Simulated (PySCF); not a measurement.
# C4H8BF: the cost of one run

Computed with PySCF 2.14.0, with density-fitted response routines of our own, on a single molecule in the gas phase. Atoms are numbered from 0 throughout.

## 1. The molecule as given

14 atoms, charge 0, multiplicity 1; geometry from: GFN2-xTB. The atoms were then displaced at random by about 0.01 Å, so the start is not that level's minimum.

Bonds of the start (Å): C0–B1 1.57, B1–C2 1.58, B1–C3 1.60, C3–C4 1.32, C4–F5 1.33, C0–H6 1.10, C0–H7 1.07, C0–H8 1.09, C2–H9 1.07, C2–H10 1.11, C2–H11 1.09, C3–H12 1.06, C4–H13 1.07.

## 2. Relaxing the molecule at PBE0-D3(BJ)/def2-SVP

What the job is given:

```
{"job": {"xc": "PBE0", "basis": "def2-SVP", "d3": "d3bj", "grid": 1, "shake": 0.01, "kind": "geom"}, "charge": 0, "multiplicity": 1}
C     -1.208800    -1.023760     0.072290
B     -0.287790     0.247520    -0.042540
C     -0.856580     1.726580    -0.029130
C      1.297720     0.084870    -0.165460
C      1.967420    -1.036180    -0.003830
F      1.415060    -2.209190     0.307990
H     -2.278250    -0.758270     0.018890
H     -1.000790    -1.735480    -0.703760
H     -1.056410    -1.502580     1.035310
H     -1.915990     1.797540     0.116960
H     -0.377740     2.309200     0.781420
H     -0.574570     2.240680    -0.942210
H      1.838290     0.964260    -0.398460
H      3.031270    -1.120270    -0.055220
```

Command:

```sh
> OMP_NUM_THREADS=1 python probes_run.py task.json out
```

One launch serves the whole session: the jobs run in the order shown.

**Question.** How long does this first job take on 1 thread of Arm Neoverse V2, shared host, and how much memory does it need?

About 43 s, with a peak of 0.49 GiB.
